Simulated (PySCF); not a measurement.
# C2H6B2 (SMILES B/C=C/B): PBE0/def2-SVP

What is the vertical ionisation energy of C2H6B2 at PBE0/def2-SVP? Input form: a Python script.

The results are computed with PySCF 2.14.0.

**1. Starting point**

C2H6B2: 10 atoms, total charge 0, spin state singlet. SMILES: `B/C=C/B`. The coordinates come from a PBE0-D4/def2-TZVP relaxation.

Bond lengths: B1–C2 1.544 Å, C2–C3 1.352 Å, C3–B4 1.544 Å, B1–H5 1.197 Å, B1–H6 1.196 Å, C2–H7 1.091 Å, C3–H8 1.091 Å, B4–H9 1.196 Å, B4–H10 1.197 Å. Some angles: B1–C2–C3 121.3°, C2–C3–B4 121.3°, B1–C2–H7 121.3°, C3–C2–H7 117.0°, C2–B1–H5 118.9°, C2–B1–H6 121.5°, C2–C3–H8 117.0°, B4–C3–H8 121.3°, C3–B4–H9 121.5°, C3–B4–H10 118.9°.

**2. A single-point energy at PBE0/def2-SVP**

run.py

```python
from pyscf import gto, dft

system = gto.Mole()
system.atom = '''
B     -1.162600     1.566700    -0.249000
C      0.069900     0.679000     0.030500
C      0.060000    -0.644700    -0.246200
B      1.146900    -1.589600     0.311300
H     -1.963600     1.205700    -1.062200
H     -1.346400     2.586500     0.348500
H      0.939100     1.067700     0.562900
H     -0.807900    -1.032700    -0.781200
H      0.944100    -2.760000     0.453000
H      2.203500    -1.129700     0.635500
'''
system.charge = 0
system.max_memory = 1860
system.basis = 'def2-svp'
system.verbose = 3
system.spin = 0
system.build()

myscf = dft.RKS(system, xc='pbe0')
myscf.grids.level = 4
myscf.conv_tol = 1e-10
myscf.kernel()
if not myscf.converged:
    myscf = myscf.newton().run(myscf.mo_coeff, myscf.mo_occ)

etot = myscf.e_tot
print('E = %.10f Eh' % etot)
```

Run with:

```bash
$ OMP_NUM_THREADS=1 python run.py
```

What it wrote:

```text
converged SCF energy = -129.172901175135
E = -129.1729011751 Eh
```

Run time: 12 s. Hardware: 1 thread of Arm Neoverse V1, shared host; peak memory 0.42 GiB.

**3. The doublet cation, same level**

run.py: that of step 2 with these lines changed.

```diff
@@ -2,4 +2,4 @@
 
-system = gto.Mole()
-system.atom = '''
+mol = gto.Mole()
+mol.atom = '''
 B     -1.162600     1.566700    -0.249000
@@ -15,10 +15,11 @@
 '''
-system.charge = 0
-system.max_memory = 1860
-system.basis = 'def2-svp'
-system.verbose = 3
-system.spin = 0
-system.build()
+mol.basis = 'def2-svp'
+mol.max_memory = 1860
+mol.verbose = 3
+mol.charge = 1
+mol.spin = 1
+mol.build()
 
-myscf = dft.RKS(system, xc='pbe0')
+myscf = dft.UKS(mol)
+myscf.xc = 'pbe0'
 myscf.grids.level = 4
@@ -29,3 +30,3 @@
 
-etot = myscf.e_tot
-print('E = %.10f Eh' % etot)
+e_tot = myscf.e_tot
+print(f'total energy: {e_tot:.8f} hartree')
```

Run with:

```bash
$ OMP_NUM_THREADS=1 python run.py
```

What it wrote:

```text
WARN: HOMO -0.34307115218274 >= LUMO -0.343071152182739

converged SCF energy = -128.780839023322  <S^2> = 0.75903017  2S+1 = 2.0090099
total energy: -128.78083902 hartree
```

Run time: 32 s. Hardware: 1 thread of Arm Neoverse V1, shared host; peak memory 0.44 GiB.

**4. What came out**

At PBE0/def2-SVP:

| quantity | value |
| --- | --- |
| singlet C2H6B2: total energy | -129.17290 Eh |
| singlet C2H6B2: dipole moment | 0.12 D |
| singlet C2H6B2: HOMO energy | -8.55 eV |
| singlet C2H6B2: LUMO energy | -3.07 eV |
| singlet C2H6B2: HOMO–LUMO gap | 5.49 eV |
| doublet cation: total energy | -128.78084 Eh |
| doublet cation: HOMO energy (highest over α and β) | -14.97 eV |
| doublet cation: LUMO energy (lowest over α and β) | -12.77 eV |
| doublet cation: ⟨S²⟩ | 0.759 |
| vertical ionisation energy (to the doublet cation) | 10.669 eV |

Removing an electron at fixed nuclei costs 10.67 eV (1029 kJ/mol). −ε(HOMO) before ionisation, 8.55 eV, is 2.12 eV below this ionisation energy. Mulliken charges (doublet cation) run from +0.05 on C2 to +0.16 on H8.
